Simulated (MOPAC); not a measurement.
# C3H9NSi (SMILES C[Si]N(C)C): PM6-D3H4

What is the vertical ionisation energy of C3H9NSi at PM6-D3H4? 

The calculation is run with MOPAC 23.2.5.

9 further runs of the same task are left out: 9 set aside as unsound or not needed.

### Step 1. The structure to begin with

The species is C3H9NSi (14 atoms), meant as a singlet with charge 0. SMILES: `C[Si]N(C)C`. The shape was relaxed beforehand at PM6-D3H4. This is one conformer, not always the lowest.

Bond lengths: C1–Si2 1.894 Å, Si2–N3 1.748 Å, N3–C4 1.481 Å, N3–C5 1.489 Å, C1–H6 1.113 Å, C1–H7 1.113 Å, C1–H8 1.121 Å, C4–H9 1.120 Å, C4–H10 1.120 Å, C4–H11 1.120 Å, C5–H12 1.119 Å, C5–H13 1.119 Å, C5–H14 1.127 Å. Some angles: C1–Si2–N3 116.2°, Si2–N3–C4 130.6°, Si2–N3–C5 116.4°, C4–N3–C5 112.9°, Si2–C1–H6 112.0°, Si2–C1–H7 112.0°, Si2–C1–H8 104.8°, N3–C4–H9 109.0°, N3–C4–H10 110.3°, N3–C4–H11 110.3°.

### Step 2. Vibrational wavenumbers at PM6-D3H4

File c3h9nsi.mop:

```
THERMO(298,398,100) FORCE SINGLET PM6-D3H4 AUX(PRECISION=6) THREADS=1

C[Si]N(C)C
C     -2.117481 +1     0.221375 +1     1.403876 +1
Si    -0.855054 +1     1.189952 +1     0.377460 +1
N      0.439804 +1     0.256363 +1    -0.335344 +1
C      0.729123 +1    -1.195302 +1    -0.274722 +1
C      1.435307 +1     1.013526 +1    -1.144176 +1
H     -2.653750 +1    -0.539702 +1     0.794308 +1
H     -1.647075 +1    -0.276657 +1     2.280904 +1
H     -2.847953 +1     0.992389 +1     1.761948 +1
H     -0.058598 +1    -1.698313 +1     0.342177 +1
H      1.728746 +1    -1.373069 +1     0.197184 +1
H      0.721438 +1    -1.636669 +1    -1.303593 +1
H      2.456507 +1     0.902384 +1    -0.700271 +1
H      1.440826 +1     0.637814 +1    -2.198209 +1
H      1.156813 +1     2.105845 +1    -1.148346 +1
```

On the command line:

```
mopac c3h9nsi.mop
```

c3h9nsi.out (excerpt; [...] marks lines left out):

```text
MOPAC v23.2.5
PM6-D3H4 CALCULATION RESULTS
[...]
           Empirical Formula: C3 H9 N Si  =    14 atoms
      MOLECULAR POINT GROUP   :   Cs
[...]
 DIPOLE           X         Y         Z       TOTAL
 POINT-CHG.     1.818     0.755     0.000     1.968
 HYBRID        -1.742     1.255    -0.000     2.147
 SUM            0.076     2.010     0.000     2.012
          GRADIENT NORM =   0.07203
[...]
          ZERO POINT ENERGY      67.752 KCAL/MOL
[...]
 FREQUENCY            83.86         C  1 -- H  8         +31.2% (668.4%)      0.0%
[...]
 FREQUENCY           100.74         C  1 -- Si 2         +11.5% (399.7%)      0.0%
[...]
 FREQUENCY          2661.86         C  1 -- H  6         +49.3% ( 72.7%)     98.1%
[...]
 FREQUENCY          2811.98         C  5 -- H 13         +35.8% ( 56.3%)     98.0%
[...]
 FREQUENCY          2819.38         C  1 -- H  7         +32.1% ( 53.4%)     98.6%
[...]
 FREQUENCY          2822.13         C  4 -- H  9         +31.3% ( 52.6%)     98.1%
[...]
   TEMP. (K)   PARTITION FUNCTION   H.O.F.    ENTHALPY  HEAT CAPACITY ENTROPY
                                   KCAL/MOL   CAL/MOLE    CAL/K/MOL  CAL/K/MOL
 298.00  VIB.     0.1598D+03                  3407.6383    21.0215    21.5181
         ROT.     0.1513D+06                   888.2803     2.9808    26.6829
         INT.     0.2419D+08                  4295.9186    24.0023    48.2010
         TRA.     0.7872D+27                  1480.4672     4.9680    39.3074
         TOT.                       36.781    5776.3858    28.9703    87.5083
 298.00  VIB.     0.1598D+03                  3407.6383    21.0215    21.5181
         ROT.     0.1513D+06                   888.2803     2.9808    26.6829
[...]
           FORCE CONSTANT IN CARTESIAN COORDINATES (Millidynes/A)
    ATOM   CHEMICAL       X               Y               Z
   NUMBER   SYMBOL  FORCE CONSTANT  FORCE CONSTANT  FORCE CONSTANT
      1       C        5.148379        5.388311        5.270448
      2      Si        4.276242        3.722964        0.283626
      3       N        7.887994        9.124166        1.578164
      4       C        6.663595        7.012211        5.893379
      5       C        7.022881        6.347646        5.886514
      6       H        0.938759        1.294267        2.928680
      7       H        0.937877        1.293219        2.930609
      8       H        0.680127        3.810537        0.584770
      9       H        4.098732        0.823256        0.606890
     10       H        0.959046        1.641992        2.914007
[...]
 * JOB ENDED NORMALLY *
[...]
```

It took 0.48 s on 1 thread of Arm Neoverse N1, shared host.

### Step 3. The doublet cation: the energy at PM6-D3H4

File c3h9nsi.mop:

```
PM6-D3H4 1SCF CHARGE=1 DISP AUX(PRECISION=9) THREADS=1
C3H9NSi energy

C     -2.117481 1     0.221375 1     1.403876 1
Si    -0.855054 1     1.189952 1     0.377460 1
N      0.439804 1     0.256363 1    -0.335344 1
C      0.729123 1    -1.195302 1    -0.274722 1
C      1.435307 1     1.013526 1    -1.144176 1
H     -2.653750 1    -0.539702 1     0.794308 1
H     -1.647075 1    -0.276657 1     2.280904 1
H     -2.847953 1     0.992389 1     1.761948 1
H     -0.058598 1    -1.698313 1     0.342177 1
H      1.728746 1    -1.373069 1     0.197184 1
H      0.721438 1    -1.636669 1    -1.303593 1
H      2.456507 1     0.902384 1    -0.700271 1
H      1.440826 1     0.637814 1    -2.198209 1
H      1.156813 1     2.105845 1    -1.148346 1
```

On the command line:

```
mopac c3h9nsi.mop
```

c3h9nsi.out (excerpt; [...] marks lines left out):

```text
MOPAC v23.2.5
PM6-D3H4 CALCULATION RESULTS
[...]
           Empirical Formula: C3 H9 N Si  =    14 atoms
      MOLECULAR POINT GROUP   :   Cs
[...]
     SCF FIELD WAS ACHIEVED
[...]
                              SUM =        200.21636 KCAL/MOL = FINAL HEAT OF FORMATION
          TOTAL ENERGY            =       -734.22679 EV
          ELECTRONIC ENERGY       =      -2866.98495 EV
          CORE-CORE REPULSION     =       2132.75816 EV
          COSMO AREA              =        142.47 SQUARE ANGSTROMS
          COSMO VOLUME            =        137.84 CUBIC ANGSTROMS
          IONIZATION POTENTIAL    =         12.874936 EV
          ALPHA SOMO LUMO (EV)    =        -12.875 -5.117
          BETA  SOMO LUMO (EV)    =        -13.510 -6.904
          NO. OF ALPHA ELECTRONS  =         15
          NO. OF BETA  ELECTRONS  =         14
          MOLECULAR WEIGHT        =         87.1963         POINT GROUP:  Cs
[...]
              NET ATOMIC CHARGES AND DIPOLE CONTRIBUTIONS
  ATOM NO.   TYPE          CHARGE      No. of ELECS.   s-Pop       p-Pop       d-Pop
    1          C          -0.686543        4.6865     1.09920     3.58735
    2         Si           0.957160        3.0428     1.40481     1.12898     0.50905
    3          N          -0.325299        5.3253     1.51326     3.81204
    4          C          -0.305902        4.3059     1.10003     3.20587
    5          C          -0.320951        4.3210     1.09850     3.22245
    6          H           0.225358        0.7746     0.77464
    7          H           0.225386        0.7746     0.77461
    8          H           0.217667        0.7823     0.78233
    9          H           0.161289        0.8387     0.83871
   10          H           0.171440        0.8286     0.82856
   11          H           0.171519        0.8285     0.82848
   12          H           0.175462        0.8245     0.82454
[...]
 DIPOLE           X         Y         Z       TOTAL
 POINT-CHG.    -1.482     1.773     0.691     2.412
 HYBRID        -0.438     0.356     0.234     0.611
 SUM           -1.920     2.129     0.925     3.013
[...]
                    (S**2)  =    0.758731
[...]
 * JOB ENDED NORMALLY *
[...]
```

Wall time 0.06 s (1 thread of Arm Neoverse N1, shared host).

### Step 4. What came out

At PM6-D3H4:

| quantity | value |
| --- | --- |
| run 2, PM6-D3H4: heat of formation | 36.8 kcal/mol |
| run 2, PM6-D3H4: lowest harmonic wavenumber | 84 cm⁻¹ |
| run 2, PM6-D3H4: highest harmonic wavenumber | 2822 cm⁻¹ |
| run 2, PM6-D3H4: zero-point energy | 283.5 kJ/mol |
| doublet cation: total energy | -26.98234 Eh |
| doublet cation: HOMO energy (over α and β) | -12.88 eV |
| doublet cation: LUMO energy (over α and β) | -6.90 eV |
| doublet cation: dispersion energy | -4.32 kJ/mol |
| doublet cation: heat of formation | 200.2 kcal/mol |
| doublet cation: ⟨S²⟩ | 0.759 |
| vertical ionisation energy (to the doublet cation) | 7.087 eV |

What this shows: The vertical ionisation energy comes to 7.09 eV (684 kJ/mol). All 36 modes (run 2, PM6-D3H4) are real, so the shape is a minimum at this level.
